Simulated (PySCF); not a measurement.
# C6H6CoN6 (+3): ligand-field states, spin distribution

Aim: compute the ligand-field states, spin distribution of C6H6CoN6 (+3).

Computed with PySCF 2.14.0 and routines of our own; the level stands in each step. Atoms count from 0.

## 1. The starting structure

19 atoms, charge 3, states of the metal's open shell are computed; geometry from: model start, shaken.

## 2. Relaxing the molecule at PBE0-D3(BJ)/def2-SVP

The job: settings as JSON, then the geometry in Å.

```
{"job": {"xc": "PBE0", "basis": "def2-SVP", "d3": "d3bj", "grid": 1, "maxiter": 45, "solvent": "water", "kind": "geom"}, "charge": 3, "metal": "Co", "open_shell": "d6"}
Co     0.000020     0.004480    -0.004110
C     -0.013360    -0.006820     1.910130
N      0.000900     0.020100     3.077620
H     -0.009310     0.007350     4.100350
C      0.001580    -0.013960    -1.925440
N      0.010430    -0.020160    -3.091860
H     -0.028520    -0.019340    -4.122630
C      1.921470    -0.019010     0.004070
N      3.087350    -0.002800    -0.037750
H      4.086920    -0.000730     0.001700
C     -1.947950    -0.007170    -0.014680
N     -3.097130     0.015910    -0.012110
H     -4.095490     0.013270    -0.008750
C     -0.001680     1.926660     0.000960
N     -0.018380     3.086140     0.020380
H     -0.023210     4.107890     0.001790
C     -0.009620    -1.894990     0.011430
N     -0.017990    -3.083880     0.008650
H     -0.002830    -4.084760    -0.001000
```

Command:

```bash
> OMP_NUM_THREADS=1 python lf_run.py task.json out
```

One launch serves the whole session: the jobs run in the order shown.

Output:

```text
step   0  E = -1941.42889567  max force = 0.114777
step   1  E = -1941.44036586  max force = 0.014994
step   2  E = -1941.44059219  max force = 0.003000
step   3  E = -1941.44074879  max force = 0.008218
step   4  E = -1941.44084340  max force = 0.001273
step   5  E = -1941.44086889  max force = 0.000957
step   6  E = -1941.44087379  max force = 0.000957
step   7  E = -1941.44088421  max force = 0.000322
optimisation converged
```

Run time: 9.6 min. Hardware: 1 thread of Arm Neoverse V1, shared host; peak memory 1.8 GiB.

Relaxation path:

```tsv
step	energy from step 0 (eV)	largest force component (eV/Å)
0	0.0000	5.9021
1	-0.3121	0.7710
2	-0.3183	0.1543
3	-0.3225	0.4226
4	-0.3251	0.0655
5	-0.3258	0.0492
6	-0.3259	0.0492
7	-0.3262	0.0166
```

Close pairs (by a distance rule), those that changed most:

```tsv
bond	before (Å)	after (Å)	change (Å)
Co0–C10	1.948	1.880	-0.069
Co0–C13	1.922	1.879	-0.043
Co0–C4	1.921	1.880	-0.042
C16–N17	1.189	1.147	-0.042
Co0–C7	1.922	1.880	-0.042
Co0–C1	1.914	1.880	-0.035
C1–N2	1.168	1.147	-0.021
Co0–C16	1.900	1.879	-0.020
```

The next job starts from the end point, and lists it.

```tsv
at the end point	value
point group (found at 0.08 Å tolerance)	Oh
rotational constants (GHz, main isotopes)	0.675, 0.675, 0.674
```

## 3. Ligand-field states: state-averaged CASSCF in water

The job: settings as JSON, then the geometry in Å.

```
{"job": {"kind": "lf", "basis": {"metal": "x2c-TZVPall", "ligand": "x2c-SVPall"}, "nevpt": true, "solvent": "water"}, "charge": 3, "metal": "Co", "open_shell": "d6"}
Co     0.000000     0.000000     0.000000
C     -0.000000     1.879549    -0.000000
N     -0.000000     3.026684    -0.000000
H     -0.000000     4.045141    -0.000000
C      0.000000    -1.879549     0.000000
N      0.000000    -3.026684     0.000000
H      0.000000    -4.045141     0.000000
C     -0.000000     0.000000     1.879549
N     -0.000000     0.000000     3.026684
H     -0.000000     0.000000     4.045141
C      0.000000    -0.000000    -1.879549
N      0.000000    -0.000000    -3.026684
H      0.000000    -0.000000    -4.045141
C      1.879549     0.000000     0.000000
N      3.026684     0.000000     0.000000
H      4.045141     0.000000     0.000000
C     -1.879549    -0.000000    -0.000000
N     -3.026684    -0.000000    -0.000000
H     -4.045141    -0.000000    -0.000000
```

With the program's defaults for keys left out, this is: state-averaged CASSCF of the metal d shell, SC-NEVPT2 on the averaged canonical orbitals, state-interaction spin-orbit coupling.

Output:

```text
basis functions 246, electrons 108, active (6e, 5o)
stage 1: DIIS on the effective Fock matrix, level shift 0.30
cycle   1  E = -1946.9406322332  dE = -1.947e+03  max|g| = 3.328e-01
cycle   2  E = -1947.4195590449  dE = -4.789e-01  max|g| = 1.951e-01
cycle   3  E = -1947.3387492513  dE =  8.081e-02  max|g| = 3.566e-01
cycle   4  E = -1947.3533524005  dE = -1.460e-02  max|g| = 1.462e-01
cycle   5  E = -1947.3505740176  dE =  2.778e-03  max|g| = 1.736e-01
cycle   6  E = -1947.4593424075  dE = -1.088e-01  max|g| = 2.743e-01
cycle   7  E = -1947.4271633465  dE =  3.218e-02  max|g| = 1.876e-01
cycle   8  E = -1947.9376114079  dE = -5.104e-01  max|g| = 3.259e-01
cycle   9  E = -1948.0207850696  dE = -8.317e-02  max|g| = 1.605e-01
cycle  10  E = -1948.0289594132  dE = -8.174e-03  max|g| = 2.187e-01
cycle  11  E = -1948.0004090396  dE =  2.855e-02  max|g| = 2.552e-01
cycle  12  E = -1948.0127721640  dE = -1.236e-02  max|g| = 2.952e-01
cycle  13  E = -1948.0188277853  dE = -6.056e-03  max|g| = 3.100e-01
cycle  14  E = -1948.0287910597  dE = -9.963e-03  max|g| = 3.126e-01
cycle  15  E = -1948.0325024189  dE = -3.711e-03  max|g| = 3.067e-01
stage 2: quasi-Newton rotations from the point of smallest gradient
cycle  17  E = -1947.4610545779  dE = -1.077e-01  max|g| = 3.132e-01
cycle  18  E = -1947.6328238648  dE = -1.718e-01  max|g| = 4.627e-01
cycle  20  E = -1948.0161168160  dE = -3.833e-01  max|g| = 2.036e-01
cycle  21  E = -1948.1088441420  dE = -9.273e-02  max|g| = 1.044e-01
cycle  24  E = -1948.1253377090  dE = -1.649e-02  max|g| = 5.332e-02
cycle  25  E = -1948.1302300462  dE = -4.892e-03  max|g| = 9.024e-03
cycle  26  E = -1948.1305207477  dE = -2.907e-04  max|g| = 2.270e-03
cycle  27  E = -1948.1305341454  dE = -1.340e-05  max|g| = 1.410e-03
cycle  28  E = -1948.1305373064  dE = -3.161e-06  max|g| = 2.953e-04
cycle  29  E = -1948.1305375705  dE = -2.641e-07  max|g| = 6.379e-05
cycle  30  E = -1948.1305375758  dE = -5.287e-09  max|g| = 7.382e-06
converged average energy = -1948.1305375758

 mult deg   label        CASSCF/cm-1   NEVPT2/cm-1
   1   1   1A1g                0.0           0.0
   3   3   3T1g            15946.8       37556.1
   3   3   3T2g            22539.0       44272.2
   1   3   1T1g            24022.8       45369.7
   1   3   1T2g            36695.4       57341.0
   5   3   5T2g            22846.5       62355.6
   3   3   3T1g            42168.3       79278.2
   3   3   3T2g            43732.2       80958.9
   3   3   3T2g            50939.5       85869.0
   3   3   3T1g            48777.9       85953.9
   3   2   3Eg             49226.4       86543.5
   1   3   1T2g            53126.4       88805.1
   1   2   1Eg             53546.8       89916.8
   1   1   1A1g            55378.9       91686.2
   1   3   1T2g            63009.4       96739.5
   1   3   1T1g            61743.5       97899.2
   1   1   1A2g            62760.7       98368.6
   3   3   3T1g            66988.1      100698.1
   5   2   5Eg             51849.8      102996.7
   3   1   3A2g            64738.4      103635.6
   1   2   1Eg             73982.0      107605.3
   1   3   1T2g            77626.1      113990.2
   3   2   3Eg             72629.3      121411.7
   3   3   3T1g            77390.1      124427.2
   1   2   1Eg             83975.9      124859.8
   3   3   3T2g            78230.5      126457.7
   3   1   3A1g            79214.1      127934.9
   3   2   3Eg             83419.0      130427.1
   1   3   1T2g            89698.3      131963.5
   3   1   3A2g            91959.4      132154.4
   1   1   1A1g            88707.4      132593.9
   1   1   1A2g            88225.3      134431.0
   1   3   1T1g            91968.3      137310.4
   1   2   1Eg            109951.0      140095.3
   1   1   1A1g           110731.8      143337.1
   3   3   3T2g           102311.6      145084.9
   3   3   3T1g           102490.1      146715.1
   1   3   1T1g           111969.8      153390.0
   1   3   1T2g           109329.1      156786.9
   3   3   3T1g           116840.4      169960.5
   1   2   1Eg            131771.8      184537.5
   1   3   1T2g           140913.0      185833.1
   1   1   1A1g           165447.0      205688.8

spin-orbit levels / cm-1
      0.00  x1  1A1g 1.00
  37354.71  x2  3T1g 1.00
  37366.65  x3  3T1g 1.00
  37741.37  x3  3T1g 1.00
  37949.79  x1  3T1g 1.00
  43949.37  x3  3T2g 0.91 1T1g 0.09
  44113.05  x2  3T2g 1.00
  44495.48  x3  3T2g 1.00
  44689.64  x1  3T2g 1.00
  45535.83  x3  1T1g 0.91 3T2g 0.09
  57356.68  x3  1T2g 1.00
  61993.36  x3  5T2g 1.00
  62265.27  x3  5T2g 1.00
  62266.45  x2  5T2g 1.00
  62649.38  x3  5T2g 1.00
  62651.41  x3  5T2g 1.00
  62653.94  x1  5T2g 1.00
  79205.06  x2  3T1g 0.97 3T2g 0.03
  79257.84  x3  3T1g 0.99
  79314.85  x3  3T1g 0.99
  79349.59  x1  3T1g 1.00
  80969.35  x1  3T2g 1.00
  80978.18  x3  3T2g 0.99
  81008.41  x3  3T2g 0.99
  81035.50  x2  3T2g 0.97 3T1g 0.03
  85695.21  x2  3T2g 0.58 3T1g 0.41
```

It took 56 s on 1 thread of Arm Neoverse V1, shared host; peak memory 1.1 GiB.

Warnings kept with the result: strongly covalent, metal-shell active space is small for this complex.

From this job:

```tsv
quantity	value
spin-orbit constant ζ	510 cm⁻¹
```

Powder susceptibility:

```tsv
T (K)	χT (cm³ K/mol)	μ(eff)
2	0.000	0.03
5	0.000	0.04
10	0.001	0.06
20	0.001	0.09
30	0.002	0.11
50	0.003	0.14
75	0.004	0.17
100	0.005	0.20
150	0.007	0.24
200	0.010	0.28
250	0.013	0.32
300	0.015	0.35
```

Orbitals, density, ELF and potential are computed afterwards from the orbital file.

## 4. Spin distribution: unrestricted DFT, spin states

Settings changed since step 3:

```diff
@@ -1,2 +1,2 @@
-{"job": {"kind": "lf", "basis": {"metal": "x2c-TZVPall", "ligand": "x2c-SVPall"}, "nevpt": true, "solvent": "water"}, "charge": 3, "metal": "Co", "open_shell": "d6"}
+{"job": {"kind": "spin", "xc": "TPSSh"}, "charge": 3, "metal": "Co", "open_shell": "d6"}
 Co     0.000000     0.000000     0.000000
```

Method: unrestricted DFT energies of the spin multiplicities at one geometry, beside CASSCF and NEVPT2 of the metal shell.

Output:

```text
multiplicity 5
final grid: 178728 points
cycle   1  E = -1953.0857144525  dE = -8.819e-02  |g| = 2.313e-01  |ddm| = 1.080e+00
cycle   2  E = -1952.8093164492  dE =  2.764e-01  |g| = 9.588e-01  |ddm| = 7.206e-01
cycle   3  E = -1953.1048562156  dE = -2.955e-01  |g| = 1.147e-01  |ddm| = 4.787e-01
cycle   4  E = -1953.1088337841  dE = -3.978e-03  |g| = 5.188e-02  |ddm| = 1.016e-01
cycle   5  E = -1953.1097903176  dE = -9.565e-04  |g| = 1.286e-02  |ddm| = 3.700e-02
cycle   6  E = -1953.1098409264  dE = -5.061e-05  |g| = 3.499e-03  |ddm| = 1.222e-02
cycle   7  E = -1953.1098443991  dE = -3.473e-06  |g| = 2.563e-03  |ddm| = 4.233e-03
cycle   8  E = -1953.1098480620  dE = -3.663e-06  |g| = 7.035e-04  |ddm| = 2.577e-03
cycle   9  E = -1953.1098489960  dE = -9.340e-07  |g| = 4.405e-04  |ddm| = 1.868e-03
converged SCF energy = -1953.1098489960
multiplicity 3
final grid: 178728 points
cycle   1  E = -1953.1854116026  dE = -1.082e-01  |g| = 3.731e-01  |ddm| = 1.152e+00
cycle   2  E = -1952.4442952216  dE =  7.411e-01  |g| = 1.937e+00  |ddm| = 7.886e-01
cycle   3  E = -1953.2044138164  dE = -7.601e-01  |g| = 1.880e-01  |ddm| = 6.632e-01
cycle   4  E = -1953.2177328824  dE = -1.332e-02  |g| = 8.831e-02  |ddm| = 1.734e-01
cycle   5  E = -1953.2206654650  dE = -2.933e-03  |g| = 1.682e-02  |ddm| = 6.804e-02
cycle   6  E = -1953.2209146399  dE = -2.492e-04  |g| = 6.490e-03  |ddm| = 3.605e-02
cycle   7  E = -1953.2210736150  dE = -1.590e-04  |g| = 7.754e-03  |ddm| = 3.676e-02
cycle   8  E = -1953.2212583844  dE = -1.848e-04  |g| = 5.985e-03  |ddm| = 3.733e-02
cycle   9  E = -1953.2214525594  dE = -1.942e-04  |g| = 5.534e-03  |ddm| = 4.117e-02
cycle  10  E = -1953.2218832903  dE = -4.307e-04  |g| = 5.022e-03  |ddm| = 9.767e-02
cycle  11  E = -1953.2221485160  dE = -2.652e-04  |g| = 4.524e-03  |ddm| = 6.370e-02
cycle  12  E = -1953.2224098987  dE = -2.614e-04  |g| = 4.152e-03  |ddm| = 6.922e-02
cycle  13  E = -1953.2224975732  dE = -8.767e-05  |g| = 5.975e-03  |ddm| = 2.629e-02
cycle  14  E = -1953.2226743077  dE = -1.767e-04  |g| = 2.433e-03  |ddm| = 6.113e-02
cycle  15  E = -1953.2227236787  dE = -4.937e-05  |g| = 2.012e-03  |ddm| = 2.003e-02
cycle  16  E = -1953.2227933354  dE = -6.966e-05  |g| = 1.830e-03  |ddm| = 4.398e-02
cycle  17  E = -1953.2228110121  dE = -1.768e-05  |g| = 2.042e-03  |ddm| = 2.410e-02
cycle  18  E = -1953.2228386752  dE = -2.766e-05  |g| = 8.129e-04  |ddm| = 3.523e-02
cycle  19  E = -1953.2228417579  dE = -3.083e-06  |g| = 5.300e-04  |ddm| = 1.199e-02
cycle  20  E = -1953.2228425907  dE = -8.328e-07  |g| = 4.994e-04  |ddm| = 1.111e-02
converged SCF energy = -1953.2228425907
multiplicity 1
final grid: 178728 points
cycle   1  E = -1953.0061446261  dE =  1.909e-01  |g| = 1.276e+00  |ddm| = 1.265e+00
cycle   2  E = -1947.2670658430  dE =  5.739e+00  |g| = 5.322e+00  |ddm| = 2.427e+00
cycle   3  E = -1953.2610423311  dE = -5.994e+00  |g| = 6.387e-01  |ddm| = 1.912e+00
cycle   4  E = -1953.3415382126  dE = -8.050e-02  |g| = 1.847e-01  |ddm| = 3.377e-01
cycle   5  E = -1953.3548571266  dE = -1.332e-02  |g| = 5.950e-02  |ddm| = 1.424e-01
cycle   6  E = -1953.3559395327  dE = -1.082e-03  |g| = 3.978e-02  |ddm| = 4.908e-02
cycle   7  E = -1953.3562786524  dE = -3.391e-04  |g| = 8.602e-03  |ddm| = 1.189e-02
cycle   8  E = -1953.3562950741  dE = -1.642e-05  |g| = 1.530e-03  |ddm| = 3.540e-03
cycle   9  E = -1953.3562955751  dE = -5.010e-07  |g| = 6.648e-05  |ddm| = 4.994e-04
converged SCF energy = -1953.3562955751
```

Run time: 5.3 min. Hardware: 1 thread of Arm Neoverse V1, shared host; peak memory 1.4 GiB.

## 5. Spin distribution: unrestricted DFT, spin states

Settings changed since step 4:

```diff
@@ -1,2 +1,2 @@
-{"job": {"kind": "spin", "xc": "TPSSh"}, "charge": 3, "metal": "Co", "open_shell": "d6"}
+{"job": {"kind": "spin", "xc": "B3LYP"}, "charge": 3, "metal": "Co", "open_shell": "d6"}
 Co     0.000000     0.000000     0.000000
```

Method: unrestricted DFT energies of the spin multiplicities at one geometry, beside CASSCF and NEVPT2 of the metal shell.

Output:

```text
multiplicity 5
final grid: 178728 points
cycle   1  E = -1953.0769857690  dE = -9.151e-02  |g| = 1.872e-01  |ddm| = 1.309e+00
cycle   2  E = -1952.9773301561  dE =  9.966e-02  |g| = 6.046e-01  |ddm| = 5.272e-01
cycle   3  E = -1953.0919227393  dE = -1.146e-01  |g| = 6.724e-02  |ddm| = 3.279e-01
cycle   4  E = -1953.0928326336  dE = -9.099e-04  |g| = 3.924e-02  |ddm| = 7.667e-02
cycle   5  E = -1953.0934509762  dE = -6.183e-04  |g| = 1.270e-02  |ddm| = 2.691e-02
cycle   6  E = -1953.0935107744  dE = -5.980e-05  |g| = 2.500e-03  |ddm| = 1.253e-02
cycle   7  E = -1953.0935132455  dE = -2.471e-06  |g| = 2.208e-03  |ddm| = 4.133e-03
cycle   8  E = -1953.0935158771  dE = -2.632e-06  |g| = 5.941e-04  |ddm| = 1.917e-03
cycle   9  E = -1953.0935167433  dE = -8.662e-07  |g| = 3.806e-04  |ddm| = 1.566e-03
converged SCF energy = -1953.0935167433
multiplicity 3
final grid: 178728 points
cycle   1  E = -1953.1757430165  dE = -1.121e-01  |g| = 2.722e-01  |ddm| = 1.353e+00
cycle   2  E = -1952.9588003213  dE =  2.169e-01  |g| = 1.071e+00  |ddm| = 5.341e-01
cycle   3  E = -1953.1937247526  dE = -2.349e-01  |g| = 1.070e-01  |ddm| = 3.973e-01
cycle   4  E = -1953.1973769235  dE = -3.652e-03  |g| = 6.116e-02  |ddm| = 1.152e-01
cycle   5  E = -1953.1990121502  dE = -1.635e-03  |g| = 1.055e-02  |ddm| = 4.560e-02
cycle   6  E = -1953.1993151174  dE = -3.030e-04  |g| = 7.673e-03  |ddm| = 4.092e-02
cycle   7  E = -1953.1994809858  dE = -1.659e-04  |g| = 6.564e-03  |ddm| = 2.455e-02
cycle   8  E = -1953.1996939882  dE = -2.130e-04  |g| = 5.691e-03  |ddm| = 3.136e-02
cycle   9  E = -1953.1999648199  dE = -2.708e-04  |g| = 5.553e-03  |ddm| = 4.034e-02
cycle  10  E = -1953.2005865521  dE = -6.217e-04  |g| = 5.409e-03  |ddm| = 9.576e-02
cycle  11  E = -1953.2008019660  dE = -2.154e-04  |g| = 5.165e-03  |ddm| = 3.360e-02
cycle  12  E = -1953.2012138016  dE = -4.118e-04  |g| = 5.004e-03  |ddm| = 7.006e-02
cycle  13  E = -1953.2015945315  dE = -3.807e-04  |g| = 5.010e-03  |ddm| = 6.313e-02
cycle  14  E = -1953.2020667732  dE = -4.722e-04  |g| = 3.561e-03  |ddm| = 1.351e-01
cycle  15  E = -1953.2021022007  dE = -3.543e-05  |g| = 2.659e-03  |ddm| = 1.005e-02
cycle  16  E = -1953.2021643352  dE = -6.213e-05  |g| = 2.574e-03  |ddm| = 2.533e-02
cycle  17  E = -1953.2021838667  dE = -1.953e-05  |g| = 3.468e-03  |ddm| = 3.751e-02
cycle  18  E = -1953.2022373138  dE = -5.345e-05  |g| = 1.850e-03  |ddm| = 5.935e-02
cycle  19  E = -1953.2022508645  dE = -1.355e-05  |g| = 1.159e-03  |ddm| = 1.427e-02
cycle  20  E = -1953.2022518295  dE = -9.650e-07  |g| = 9.538e-04  |ddm| = 6.315e-03
converged SCF energy = -1953.2022518295
multiplicity 1
final grid: 178728 points
cycle   1  E = -1953.1318955166  dE =  4.982e-02  |g| = 9.459e-01  |ddm| = 1.425e+00
cycle   2  E = -1949.6521422171  dE =  3.480e+00  |g| = 4.237e+00  |ddm| = 1.803e+00
cycle   3  E = -1953.3088121895  dE = -3.657e+00  |g| = 2.919e-01  |ddm| = 1.405e+00
cycle   4  E = -1953.3260305285  dE = -1.722e-02  |g| = 9.555e-02  |ddm| = 2.033e-01
cycle   5  E = -1953.3294497532  dE = -3.419e-03  |g| = 3.788e-02  |ddm| = 7.149e-02
cycle   6  E = -1953.3299218201  dE = -4.721e-04  |g| = 6.768e-03  |ddm| = 2.381e-02
cycle   7  E = -1953.3299325883  dE = -1.077e-05  |g| = 8.344e-04  |ddm| = 3.071e-03
cycle   8  E = -1953.3299329690  dE = -3.807e-07  |g| = 1.551e-04  |ddm| = 1.183e-03
converged SCF energy = -1953.3299329690
```

It took 3.5 min on 1 thread of Arm Neoverse V1, shared host; peak memory 1.3 GiB.

[end of part 1 of 2]
